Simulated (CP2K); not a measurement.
**C3H4BClS (SMILES ClC1=CCSB1): MNDO**

Aim: the vertical electron affinity of C3H4BClS at MNDO, from 2 runs. 

The results are computed with CP2K 2026.2.

1 further run of the same task is left out (it didn't finish).

## 1. The structure to begin with

C3H4BClS: 10 atoms, total charge 0, spin state singlet. SMILES: `ClC1=CCSB1`. Geometry: a rough force-field guess.

Bond lengths: Cl1–C2 1.792 Å, C2–C3 1.325 Å, C3–C4 1.452 Å, C4–S5 1.834 Å, C2–B6 1.554 Å, S5–B6 1.857 Å, C3–H7 1.103 Å, C4–H8 1.137 Å, C4–H9 1.122 Å, B6–H10 1.167 Å. Some angles: Cl1–C2–C3 122.3°, Cl1–C2–B6 124.5°, C3–C2–B6 113.1°, C2–C3–C4 116.8°, C3–C4–S5 110.9°, C4–S5–B6 89.5°, C2–B6–S5 108.4°, C2–C3–H7 119.8°, C4–C3–H7 122.1°, C3–C4–H8 106.9°.

## 2. Energy and forces at MNDO

Input file gas.inp:

```
&GLOBAL
  PROJECT gas
  RUN_TYPE ENERGY_FORCE
  PRINT_LEVEL MEDIUM
&END GLOBAL

&FORCE_EVAL
  METHOD QS
  &DFT
    &QS
      METHOD MNDO
      EPS_DEFAULT 1.0E-10
      &SE
        &COULOMB
          CUTOFF [angstrom] 50
          RC_RANGE [angstrom] 0
        &END COULOMB
        &EXCHANGE
          CUTOFF [angstrom] 50
          RC_RANGE [angstrom] 0
        &END EXCHANGE
      &END SE
    &END QS
    &POISSON
      PERIODIC NONE
      POISSON_SOLVER ANALYTIC
    &END POISSON
    &SCF
      SCF_GUESS ATOMIC
      EPS_SCF 1.0E-06
      MAX_SCF 150
      ADDED_MOS 8
      &DIAGONALIZATION
        ALGORITHM STANDARD
      &END DIAGONALIZATION
      &MIXING
        METHOD DIRECT_P_MIXING
        ALPHA 0.4
      &END MIXING
    &END SCF
    &PRINT
      &MOMENTS
        PERIODIC F
        REFERENCE COM
        MAX_MOMENT 1
      &END MOMENTS
      &MO ON
        ENERGIES T
        OCCUPATION_NUMBERS T
        NDIGITS 6
        &EACH
          QS_SCF 0
        &END EACH
        ADD_LAST NUMERIC
      &END MO
      &HIRSHFELD OFF
      &END HIRSHFELD
    &END PRINT
  &END DFT
  &SUBSYS
    &CELL
      ABC 11.5 12.3 12.2
      PERIODIC NONE
    &END CELL
    &COORD
      Cl     7.499850     5.439450     3.990600
      C      6.286250     5.924250     5.217100
      C      5.783150     5.066350     6.092600
      C      4.994850     5.623050     7.176900
      S      4.591150     7.382850     6.854700
      B      5.779850     7.378250     5.427800
      H      6.136650     4.022050     6.100500
      H      4.000150     5.071450     7.178400
      H      5.419650     5.514750     8.209400
      H      6.490050     8.277950     5.211100
    &END COORD
  &END SUBSYS
  &PRINT
    &FORCES ON
    &END FORCES
  &END PRINT
&END FORCE_EVAL
```

Started as:

```sh
$ OMP_NUM_THREADS=1 cp2k.psmp -i gas.inp > gas.out 2>&1
```

What it wrote:

```text
CP2K| version string:                                       CP2K version 2026.2
[...]
 GLOBAL| Method name                                                        CP2K
[...]
 GLOBAL| Run type                                                   ENERGY_FORCE
[...]
                             - Atoms:                                         10
[...]
                             - Spherical basis functions:                     28
[...]
 Number of electrons:                                                         32
[...]
     1 P_Mix/Diag. 0.40E+00    0.0     0.75270981       -32.7389206634 -3.27E+01
[...]
    17 DIIS/Diag.  0.16E-06    0.0     0.00000043       -40.1833406849 -4.75E-12
  *** SCF run converged in    17 steps ***
  Core-core repulsion energy [eV]:                           2357.65102682546694
  Core Hamiltonian energy [eV]:                             -1739.90206492996367
  Two-electron integral energy [eV]:                        -3422.38653982268124
  Electronic energy [eV]:                                   -3451.09533484130407
  Total energy [eV]:                                        -1093.44430801583735
  Atomic reference energy [eV]:                              1093.86283813402338
  Heat of formation [kcal/mol]:                                 9.65153457420517
[...]
 SE_DIPOLE| Moment [Debye]          0.70883072       1.37197709      -1.19524577
 SE_DIPOLE| Derivative [a.u.]       0.00000000       0.00000000       0.00000000
 ENERGY| Total FORCE_EVAL ( QS ) energy [hartree]            -40.183340684909389
 FORCES| Atomic forces [hartree/bohr]
 FORCES|   Atom     x               y               z               |f|
 FORCES|      1 -2.21218991E-02  1.03946888E-02  1.74968619E-02   3.00594103E-02
 FORCES|      2  1.51390446E-02  4.21537179E-02 -5.34604776E-02   6.97434533E-02
 FORCES|      3  3.77378371E-02 -4.41514662E-02  7.08240578E-03   5.85120226E-02
 FORCES|      4 -7.06110881E-02  2.70390034E-02  2.87354046E-02   8.08873102E-02
 FORCES|      5  5.63855542E-02 -4.29073797E-02 -5.00673187E-02   8.67589209E-02
 FORCES|      6  1.71973072E-03 -1.08432903E-02  6.52332450E-02   6.61506665E-02
 FORCES|      7 -1.18548876E-02  2.37650257E-03  5.01306695E-03   1.30888107E-02
 FORCES|      8  1.10840161E-02  8.68488299E-03  5.97227470E-03   1.52954461E-02
 FORCES|      9  3.71178150E-04  3.83548585E-03 -1.33387742E-02   1.38842220E-02
 FORCES|     10 -1.78494861E-02  3.41785466E-03 -1.26666884E-02   2.21524463E-02
 FORCES| Sum    -6.80011603E-16 -1.72084569E-15 -5.13478149E-16
 FORCES| Total atomic force                                       1.92025662E-15
[...]
```

Wall time 1.1 s (1 thread of Intel Xeon Platinum 8259CL at 2.50GHz (Skylake/Cascade Lake), shared host); peak memory 0.19 GiB.

## 3. The doublet anion

Input file qs.inp:

```
&GLOBAL
  PROJECT_NAME qs
  RUN_TYPE ENERGY_FORCE
  PRINT_LEVEL MEDIUM
&END GLOBAL

&FORCE_EVAL
  METHOD QS
  &DFT
    CHARGE -1
    MULTIPLICITY 2
    LSD T
    # Quickstep
    &QS
      METHOD MNDO
      EPS_DEFAULT 1.0E-10
      &SE
        &COULOMB
          CUTOFF [angstrom] 50
          RC_RANGE [angstrom] 0
        &END COULOMB
        &EXCHANGE
          CUTOFF [angstrom] 50
          RC_RANGE [angstrom] 0
        &END EXCHANGE
      &END SE
    &END QS
    # no periodic images
    &POISSON
      PERIODIC NONE
      POISSON_SOLVER ANALYTIC
    &END POISSON
    &SCF
      SCF_GUESS ATOMIC
      EPS_SCF 1.0E-06
      MAX_SCF 80
      ADDED_MOS 4
      &DIAGONALIZATION
        ALGORITHM STANDARD
      &END DIAGONALIZATION
      &MIXING
        METHOD DIRECT_P_MIXING
        ALPHA 0.4
      &END MIXING
    &END SCF
    # extra output
    &PRINT
      &MOMENTS
        PERIODIC F
        REFERENCE COM
        MAX_MOMENT 1
      &END MOMENTS
      &MO ON
        ENERGIES T
        OCCUPATION_NUMBERS T
        NDIGITS 6
        &EACH
          QS_SCF 0
        &END EACH
        ADD_LAST NUMERIC
      &END MO
      &HIRSHFELD OFF
      &END HIRSHFELD
    &END PRINT
  &END DFT
  &SUBSYS
    &CELL
      ABC [angstrom] 11.5 12.3 12.2
      PERIODIC NONE
    &END CELL
    &COORD
      Cl     7.499850     5.439450     3.990600
      C      6.286250     5.924250     5.217100
      C      5.783150     5.066350     6.092600
      C      4.994850     5.623050     7.176900
      S      4.591150     7.382850     6.854700
      B      5.779850     7.378250     5.427800
      H      6.136650     4.022050     6.100500
      H      4.000150     5.071450     7.178400
      H      5.419650     5.514750     8.209400
      H      6.490050     8.277950     5.211100
    &END COORD
  &END SUBSYS
  # extra output
  &PRINT
    &FORCES ON
    &END FORCES
  &END PRINT
&END FORCE_EVAL
```

Started as:

```sh
$ OMP_NUM_THREADS=1 cp2k.psmp -i qs.inp -o qs.out
```

What it wrote:

```text
CP2K| version string:                                       CP2K version 2026.2
[...]
 GLOBAL| Method name                                                        CP2K
[...]
 GLOBAL| Run type                                                   ENERGY_FORCE
[...]
                             - Atoms:                                         10
[...]
                             - Spherical basis functions:                     28
[...]
 Number of electrons:                                                         17
[...]
     1 P_Mix/Diag. 0.40E+00    0.0     0.48410130       -32.9614734659 -3.30E+01
[...]
    34 DIIS/Diag.  0.13E-06    0.0     0.00000044       -40.2387920667 -1.44E-12
  *** SCF run converged in    34 steps ***
  Core-core repulsion energy [eV]:                           2357.65102682546694
  Core Hamiltonian energy [eV]:                             -1772.60440363348289
  Two-electron integral energy [eV]:                        -3359.99968008727910
  Electronic energy [eV]:                                   -3452.60424367712267
  Total energy [eV]:                                        -1094.95321685165550
  Atomic reference energy [eV]:                              1093.86283813402338
  Heat of formation [kcal/mol]:                               -25.14473256505480
[...]
 SE_DIPOLE| Moment [Debye]         -0.54707781       2.29867466      -0.72676888
 SE_DIPOLE| Derivative [a.u.]       0.00000000       0.00000000       0.00000000
 ENERGY| Total FORCE_EVAL ( QS ) energy [hartree]            -40.238792066719881
 FORCES| Atomic forces [hartree/bohr]
 FORCES|   Atom     x               y               z               |f|
 FORCES|      1 -9.30833152E-03  3.77623371E-03  4.88830562E-03   1.11714148E-02
 FORCES|      2  1.28657581E-02  1.15849124E-01 -4.51797796E-02   1.25011039E-01
 FORCES|      3  1.49905999E-02 -7.67160720E-02  3.21824804E-02   8.45327500E-02
 FORCES|      4 -6.16739129E-02  2.90148510E-02  2.25147527E-02   7.17805489E-02
 FORCES|      5  5.23556705E-02 -4.69945295E-02 -3.13562534E-02   7.70247795E-02
 FORCES|      6  5.51370864E-03 -4.06766265E-02  1.53952816E-02   4.38406618E-02
 FORCES|      7 -1.26980716E-02  3.61996101E-03  5.28779976E-03   1.42234301E-02
 FORCES|      8  9.22723907E-03  8.28934955E-03  7.44347650E-03   1.44658425E-02
 FORCES|      9 -2.49472088E-04  2.05975815E-03 -1.01223387E-02   1.03327916E-02
 FORCES|     10 -1.10231881E-02  1.77795024E-03 -1.05372483E-03   1.12152628E-02
 FORCES| Sum     5.27355937E-16 -2.77555756E-16  5.96744876E-16
 FORCES| Total atomic force                                       8.43353976E-16
[...]
```

Wall time 1.2 s (1 thread of Intel Xeon Platinum 8259CL at 2.50GHz (Skylake/Cascade Lake), shared host); peak memory 0.19 GiB.

## 4. Summary of results

Level: MNDO.

| quantity | value |
| --- | --- |
| singlet C3H4BClS: total energy | -40.18334 Eh |
| singlet C3H4BClS: dipole moment | 1.95 D |
| singlet C3H4BClS: HOMO energy | -10.25 eV |
| singlet C3H4BClS: LUMO energy | -1.00 eV |
| singlet C3H4BClS: HOMO–LUMO gap | 9.25 eV |
| singlet C3H4BClS: heat of formation at this unrelaxed shape | 9.7 kcal/mol |
| singlet C3H4BClS: largest force on an atom | 4.461 eV/Å |
| doublet anion: total energy | -40.23879 Eh |
| doublet anion: HOMO energy (highest over α and β) | -1.94 eV |
| doublet anion: LUMO energy (lowest over α and β) | 5.62 eV |
| doublet anion: heat of formation at this unrelaxed shape | -25.1 kcal/mol |
| doublet anion: largest force on an atom | 6.428 eV/Å |
| vertical electron affinity (to the doublet anion) | 1.509 eV |

What this shows: At fixed nuclei the extra electron is bound by 1.51 eV (146 kJ/mol). The largest force (singlet C3H4BClS) is 4.46 eV/Å: the shape isn't a stationary point for this species at this level. A minimal valence basis can't be trusted even for the sign of an electron affinity.
